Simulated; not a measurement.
**Alloy of ZnO and MgO (78 of 96 Zn sites exchanged), 192 atoms**

How does this alloy cell relax, and what gap do PBEsol, HSE06 and r²SCAN give?

Method: density functional theory, PAW datasets, plane waves.

## (1) The starting cell

192 atoms (78 Mg, 18 Zn, 96 O); a = 13.153 Å, b = 17.086 Å, c = 10.122 Å, α = 90.00°, β = 90.00°, γ = 90.00°. All atoms were shaken off their sites by about 0.02 Å along each axis; atoms next to an added one may be pushed further to make room.

Plan of the steps: (2) PBEsol cell relaxation at the single k point (½, ½, ½), on 1 × NVIDIA GB300 Max-Q with 8 threads of Arm Neoverse-V2; (3) HSE06 single point at the Γ point alone, on 1 × NVIDIA GB300 Max-Q with 8 threads of Arm Neoverse-V2; (4) r²SCAN single point at the Γ point alone, on 1 × NVIDIA GB300 Max-Q with 8 threads of Arm Neoverse-V2.

## (2) Relaxing cell and atoms with PBEsol

Input file in.yaml:

```yaml
crystal:
  lattice:
    - [13.153025, 0.000000, 0.000000]
    - [0.000000, 17.086281, 0.000000]
    - [0.000000, 0.000000, 10.121730]
  atoms:
    - { symbol: Mg, position: [0.125818, 0.055449, 0.246207] }
    - { symbol: Mg, position: [0.123296, 0.057034, 0.746133] }
    - { symbol: Mg, position: [0.000097, 0.219286, 0.742510] }
    - { symbol: Mg, position: [0.372823, 0.055850, 0.245297] }
    - { symbol: Mg, position: [0.375628, 0.056778, 0.749974] }
    - { symbol: Mg, position: [0.247628, 0.224361, 0.244450] }
    - { symbol: Mg, position: [0.247695, 0.221489, 0.744086] }
    - { symbol: Mg, position: [0.125018, 0.388778, 0.247035] }
    - { symbol: Mg, position: [0.122406, 0.390742, 0.745491] }
    - { symbol: Mg, position: [0.000930, 0.556340, 0.245624] }
    - { symbol: Mg, position: [0.998319, 0.554626, 0.746547] }
    - { symbol: Mg, position: [0.626128, 0.054059, 0.248369] }
    - { symbol: Mg, position: [0.499236, 0.222209, 0.245141] }
    - { symbol: Mg, position: [0.497868, 0.222024, 0.747218] }
    - { symbol: Mg, position: [0.373058, 0.387886, 0.244809] }
    - { symbol: Mg, position: [0.377083, 0.389536, 0.745009] }
    - { symbol: Mg, position: [0.248967, 0.556357, 0.248112] }
    - { symbol: Mg, position: [0.252906, 0.554272, 0.744383] }
    - { symbol: Mg, position: [0.122171, 0.721019, 0.247452] }
    - { symbol: Mg, position: [0.125672, 0.722203, 0.745901] }
    - { symbol: Mg, position: [0.998909, 0.888089, 0.745164] }
    - { symbol: Mg, position: [0.875370, 0.054556, 0.250162] }
    - { symbol: Mg, position: [0.876034, 0.055805, 0.748213] }
    - { symbol: Mg, position: [0.750387, 0.222372, 0.241373] }
    - { symbol: Mg, position: [0.750079, 0.223700, 0.747147] }
    - { symbol: Mg, position: [0.623105, 0.388782, 0.245761] }
    - { symbol: Mg, position: [0.627295, 0.388757, 0.747591] }
    - { symbol: Mg, position: [0.502700, 0.554329, 0.242410] }
    - { symbol: Mg, position: [0.377362, 0.722925, 0.245041] }
    - { symbol: Mg, position: [0.249366, 0.889393, 0.247369] }
    - { symbol: Mg, position: [0.875779, 0.389024, 0.247344] }
    - { symbol: Mg, position: [0.751950, 0.555056, 0.244210] }
    - { symbol: Mg, position: [0.624251, 0.719943, 0.246193] }
    - { symbol: Mg, position: [0.500141, 0.889882, 0.246645] }
    - { symbol: Mg, position: [0.501474, 0.886878, 0.744775] }
    - { symbol: Mg, position: [0.874541, 0.720953, 0.244209] }
    - { symbol: Mg, position: [0.750013, 0.892005, 0.744910] }
    - { symbol: Mg, position: [0.001444, 0.111071, 0.497166] }
    - { symbol: Mg, position: [0.000177, 0.112415, 0.996958] }
    - { symbol: Mg, position: [0.252124, 0.111445, 0.499413] }
    - { symbol: Mg, position: [0.124415, 0.278239, 0.492224] }
    - { symbol: Mg, position: [0.125811, 0.278593, 0.999184] }
    - { symbol: Mg, position: [0.002697, 0.444064, 0.494398] }
    - { symbol: Mg, position: [0.002418, 0.445440, 0.999389] }
    - { symbol: Mg, position: [0.499980, 0.110012, 0.492048] }
    - { symbol: Mg, position: [0.499104, 0.111088, 0.993523] }
    - { symbol: Mg, position: [0.374973, 0.276272, 0.494566] }
    - { symbol: Mg, position: [0.251411, 0.443138, 0.496317] }
    - { symbol: Mg, position: [0.249084, 0.444520, 0.996931] }
    - { symbol: Mg, position: [0.126807, 0.610277, 0.494527] }
    - { symbol: Mg, position: [0.998812, 0.778854, 0.492802] }
    - { symbol: Mg, position: [0.999941, 0.777110, 0.995661] }
    - { symbol: Mg, position: [0.751960, 0.111681, 0.493975] }
    - { symbol: Mg, position: [0.623910, 0.275579, 0.495617] }
    - { symbol: Mg, position: [0.501340, 0.444308, 0.492053] }
    - { symbol: Mg, position: [0.500759, 0.444870, 0.996924] }
    - { symbol: Mg, position: [0.377427, 0.610789, 0.496115] }
    - { symbol: Mg, position: [0.375119, 0.609170, 0.995605] }
    - { symbol: Mg, position: [0.251496, 0.778367, 0.497660] }
    - { symbol: Mg, position: [0.248428, 0.778201, 0.991573] }
    - { symbol: Mg, position: [0.124815, 0.944545, 0.497234] }
    - { symbol: Mg, position: [0.125902, 0.946013, 0.993758] }
    - { symbol: Mg, position: [0.876278, 0.279455, 0.494684] }
    - { symbol: Mg, position: [0.875049, 0.278809, 0.996941] }
    - { symbol: Mg, position: [0.749841, 0.444178, 0.494805] }
    - { symbol: Mg, position: [0.623924, 0.611021, 0.497823] }
    - { symbol: Mg, position: [0.626568, 0.609769, 0.997019] }
    - { symbol: Mg, position: [0.501577, 0.776972, 0.494954] }
    - { symbol: Mg, position: [0.497423, 0.778626, 0.993875] }
    - { symbol: Mg, position: [0.375565, 0.944144, 0.497478] }
    - { symbol: Mg, position: [0.374209, 0.945955, 0.994532] }
    - { symbol: Mg, position: [0.875004, 0.610414, 0.495028] }
    - { symbol: Mg, position: [0.876414, 0.611987, 0.997411] }
    - { symbol: Mg, position: [0.748441, 0.778528, 0.494680] }
    - { symbol: Mg, position: [0.749576, 0.778547, 0.993979] }
    - { symbol: Mg, position: [0.622520, 0.944184, 0.497042] }
    - { symbol: Mg, position: [0.874407, 0.943812, 0.497194] }
    - { symbol: Mg, position: [0.876190, 0.943717, 0.995455] }
    - { symbol: Zn, position: [0.000665, 0.223510, 0.242966] }
    - { symbol: Zn, position: [0.621832, 0.055769, 0.747737] }
    - { symbol: Zn, position: [0.002505, 0.889280, 0.246222] }
    - { symbol: Zn, position: [0.500556, 0.555419, 0.743170] }
    - { symbol: Zn, position: [0.376239, 0.722572, 0.746395] }
    - { symbol: Zn, position: [0.249123, 0.887475, 0.746928] }
    - { symbol: Zn, position: [0.873374, 0.388321, 0.748611] }
    - { symbol: Zn, position: [0.749851, 0.557906, 0.746115] }
    - { symbol: Zn, position: [0.623943, 0.721802, 0.744256] }
    - { symbol: Zn, position: [0.873040, 0.722212, 0.744489] }
    - { symbol: Zn, position: [0.753386, 0.889850, 0.245716] }
    - { symbol: Zn, position: [0.247369, 0.113331, 0.995765] }
    - { symbol: Zn, position: [0.374361, 0.278048, 0.997075] }
    - { symbol: Zn, position: [0.126522, 0.609666, 0.998118] }
    - { symbol: Zn, position: [0.753031, 0.108658, 0.996655] }
    - { symbol: Zn, position: [0.625629, 0.278476, 0.995858] }
    - { symbol: Zn, position: [0.750573, 0.443955, 0.996141] }
    - { symbol: Zn, position: [0.624504, 0.944571, 0.996000] }
    - { symbol: O, position: [0.999420, 0.110461, 0.190604] }
    - { symbol: O, position: [0.000100, 0.112493, 0.695883] }
    - { symbol: O, position: [0.250999, 0.111093, 0.194522] }
    - { symbol: O, position: [0.250005, 0.110734, 0.694371] }
    - { symbol: O, position: [0.125428, 0.277217, 0.198298] }
    - { symbol: O, position: [0.124139, 0.278469, 0.693113] }
    - { symbol: O, position: [0.998833, 0.444273, 0.194820] }
    - { symbol: O, position: [0.998720, 0.444525, 0.694406] }
    - { symbol: O, position: [0.500441, 0.109646, 0.193505] }
    - { symbol: O, position: [0.505138, 0.108719, 0.692733] }
    - { symbol: O, position: [0.374216, 0.279283, 0.194088] }
    - { symbol: O, position: [0.374022, 0.277524, 0.687812] }
    - { symbol: O, position: [0.252244, 0.443734, 0.192068] }
    - { symbol: O, position: [0.248195, 0.446083, 0.694668] }
    - { symbol: O, position: [0.125496, 0.611621, 0.192148] }
    - { symbol: O, position: [0.126681, 0.612414, 0.691928] }
    - { symbol: O, position: [0.999125, 0.777806, 0.193543] }
    - { symbol: O, position: [0.998546, 0.779758, 0.693280] }
    - { symbol: O, position: [0.750649, 0.112461, 0.192470] }
    - { symbol: O, position: [0.749745, 0.109735, 0.693460] }
    - { symbol: O, position: [0.624067, 0.278105, 0.188862] }
    - { symbol: O, position: [0.623902, 0.275323, 0.689101] }
    - { symbol: O, position: [0.499691, 0.444543, 0.187985] }
    - { symbol: O, position: [0.502085, 0.443192, 0.692006] }
    - { symbol: O, position: [0.374915, 0.612111, 0.192615] }
    - { symbol: O, position: [0.374697, 0.610555, 0.689198] }
    - { symbol: O, position: [0.251078, 0.778640, 0.190999] }
    - { symbol: O, position: [0.249594, 0.779792, 0.693596] }
    - { symbol: O, position: [0.126032, 0.944427, 0.190274] }
    - { symbol: O, position: [0.123425, 0.943673, 0.694018] }
    - { symbol: O, position: [0.873033, 0.276899, 0.192093] }
    - { symbol: O, position: [0.875072, 0.278775, 0.693611] }
    - { symbol: O, position: [0.750635, 0.444792, 0.192428] }
    - { symbol: O, position: [0.749680, 0.443771, 0.691746] }
    - { symbol: O, position: [0.624819, 0.610590, 0.193421] }
    - { symbol: O, position: [0.624791, 0.614316, 0.694720] }
    - { symbol: O, position: [0.498691, 0.777870, 0.192203] }
    - { symbol: O, position: [0.501601, 0.778164, 0.695075] }
    - { symbol: O, position: [0.374622, 0.943554, 0.191962] }
    - { symbol: O, position: [0.374896, 0.945848, 0.695617] }
    - { symbol: O, position: [0.876107, 0.611439, 0.194385] }
    - { symbol: O, position: [0.876457, 0.609675, 0.693919] }
    - { symbol: O, position: [0.749188, 0.777022, 0.192572] }
    - { symbol: O, position: [0.749174, 0.777206, 0.689992] }
    - { symbol: O, position: [0.625816, 0.944060, 0.199962] }
    - { symbol: O, position: [0.625735, 0.941569, 0.689733] }
    - { symbol: O, position: [0.876709, 0.945424, 0.192666] }
    - { symbol: O, position: [0.873667, 0.944218, 0.694735] }
    - { symbol: O, position: [0.126095, 0.056735, 0.445539] }
    - { symbol: O, position: [0.123733, 0.058263, 0.944074] }
    - { symbol: O, position: [0.001635, 0.223739, 0.445063] }
    - { symbol: O, position: [0.999354, 0.224428, 0.942915] }
    - { symbol: O, position: [0.371899, 0.054604, 0.443543] }
    - { symbol: O, position: [0.375472, 0.056069, 0.942559] }
    - { symbol: O, position: [0.250560, 0.223377, 0.441645] }
    - { symbol: O, position: [0.248705, 0.221077, 0.943726] }
    - { symbol: O, position: [0.125636, 0.387348, 0.441386] }
    - { symbol: O, position: [0.125506, 0.389714, 0.940499] }
    - { symbol: O, position: [0.002130, 0.555299, 0.444183] }
    - { symbol: O, position: [0.000873, 0.556224, 0.944296] }
    - { symbol: O, position: [0.626875, 0.054275, 0.440396] }
    - { symbol: O, position: [0.627208, 0.056850, 0.944007] }
    - { symbol: O, position: [0.498732, 0.221516, 0.444578] }
    - { symbol: O, position: [0.502754, 0.221260, 0.942374] }
    - { symbol: O, position: [0.375814, 0.390867, 0.443873] }
    - { symbol: O, position: [0.376345, 0.390324, 0.939634] }
    - { symbol: O, position: [0.249638, 0.556080, 0.443064] }
    - { symbol: O, position: [0.249796, 0.554136, 0.943632] }
    - { symbol: O, position: [0.125598, 0.725328, 0.442878] }
    - { symbol: O, position: [0.125173, 0.724156, 0.944416] }
    - { symbol: O, position: [0.002197, 0.888226, 0.440441] }
    - { symbol: O, position: [0.999225, 0.888950, 0.942483] }
    - { symbol: O, position: [0.875889, 0.056105, 0.443909] }
    - { symbol: O, position: [0.873104, 0.054371, 0.939404] }
    - { symbol: O, position: [0.748377, 0.221256, 0.440418] }
    - { symbol: O, position: [0.750703, 0.221571, 0.941166] }
    - { symbol: O, position: [0.626074, 0.388937, 0.436088] }
    - { symbol: O, position: [0.625593, 0.388717, 0.944420] }
    - { symbol: O, position: [0.500745, 0.554194, 0.442591] }
    - { symbol: O, position: [0.501110, 0.554790, 0.939878] }
    - { symbol: O, position: [0.373181, 0.722512, 0.443503] }
    - { symbol: O, position: [0.371511, 0.720800, 0.942059] }
    - { symbol: O, position: [0.249266, 0.887493, 0.441780] }
    - { symbol: O, position: [0.253280, 0.890222, 0.937704] }
    - { symbol: O, position: [0.877018, 0.388870, 0.442817] }
    - { symbol: O, position: [0.876343, 0.388814, 0.940908] }
    - { symbol: O, position: [0.749210, 0.555998, 0.442059] }
    - { symbol: O, position: [0.750751, 0.556108, 0.941458] }
    - { symbol: O, position: [0.623307, 0.722152, 0.440354] }
    - { symbol: O, position: [0.623965, 0.721692, 0.943659] }
    - { symbol: O, position: [0.502541, 0.890192, 0.437130] }
    - { symbol: O, position: [0.498639, 0.888859, 0.941454] }
    - { symbol: O, position: [0.876167, 0.722553, 0.443654] }
    - { symbol: O, position: [0.877186, 0.720727, 0.941052] }
    - { symbol: O, position: [0.753576, 0.888943, 0.442395] }
    - { symbol: O, position: [0.748063, 0.887318, 0.944503] }
kpoints:
  mp_grid: { grid: [1, 1, 1], shift: [0.5, 0.5, 0.5] }
hamiltonian:
  xc: pbesol
scf:
  occupations: { method: fermi_dirac, width: 0.01 }
relax:
  f_tol: 0.03
  max_steps: 80
  escape_saddle: false
  adjacent_minimum: "off"
  cell: { fix: [alpha, beta, gamma] }
output:
  forces: true
  eigenvalues: true
  populations: true
```

On the command line:

```bash
$ dft run in.yaml --threads 8 --pin off --max-ram 118750MiB --runs-dir r --events-out ev --progress --plain --backend cuda --devices 0,
```

Only the run's report was kept, not its log:

```csv
item,value
plane waves,44463
k points,1
bands,978
electrons,1572
SCF iterations of the last step,5
free energy (eV),-262258.9054
E at zero smearing (eV),-262258.9054
Fermi energy (eV),7.348
largest force (eV/Å),0.002 on atom 38
pressure (GPa),0.01
```

Run time: 16 s. Hardware: 1 × NVIDIA GB300 Max-Q with 8 threads of Arm Neoverse-V2, shared host; peak host memory 2.7 GiB.

The walk (solves on a freshly chosen basis count as rows, and their energies jump a little):

| accepted step | energy change (eV) | largest force component (eV/Å) | SCF cycles | pressure (GPa) |
| --- | --- | --- | --- | --- |
| 1 | 0.000 | 1.346 | 10 | 0.25 |
| 2 | -1.020 | 0.730 | 6 | 0.09 |
| 3 | -1.635 | 0.048 | 7 | 0.04 |
| 4 | -1.635 | 0.009 | 8 | -0.05 |
| 5 | -1.637 | 0.002 | 7 | 0.00 |
| 6 | -1.650 | 0.002 | 5 | 0.01 |

Largest shifts, less the median shift:

```
atom  shift (Å)      dx      dy      dz
O180      0.094  -0.046  -0.020   0.080
O106      0.088  -0.069   0.054   0.006
O192      0.073   0.029   0.035  -0.058
Zn79      0.072  -0.011  -0.019   0.068
O117      0.071   0.021  -0.003   0.068
O187      0.071  -0.038  -0.035   0.049
Zn90      0.070   0.040  -0.047   0.032
O190      0.068  -0.033   0.041   0.042
```

|  | before | after | change |
| --- | --- | --- | --- |
| a (Å) | 13.153 | 13.119 | -0.26 % |
| b (Å) | 17.086 | 17.059 | -0.16 % |
| c (Å) | 10.122 | 10.172 | +0.50 % |
| volume (Å³/atom) | 11.847 | 11.857 | +0.08 % |

Bond lengths by pair after relaxation (within a distance cut, which drops stretched bonds):

```
pair  count  mean (Å)  spread (Å)  least   most
Mg–O    312     1.977       0.008  1.961  1.998
O–Zn     72     1.983       0.009  1.964  2.007
```

Spacing of the frontier levels at the single k point (½, ½, ½): 3.94 eV (5.376 to 9.319 eV).

(Part 1 of 2 ends here.)
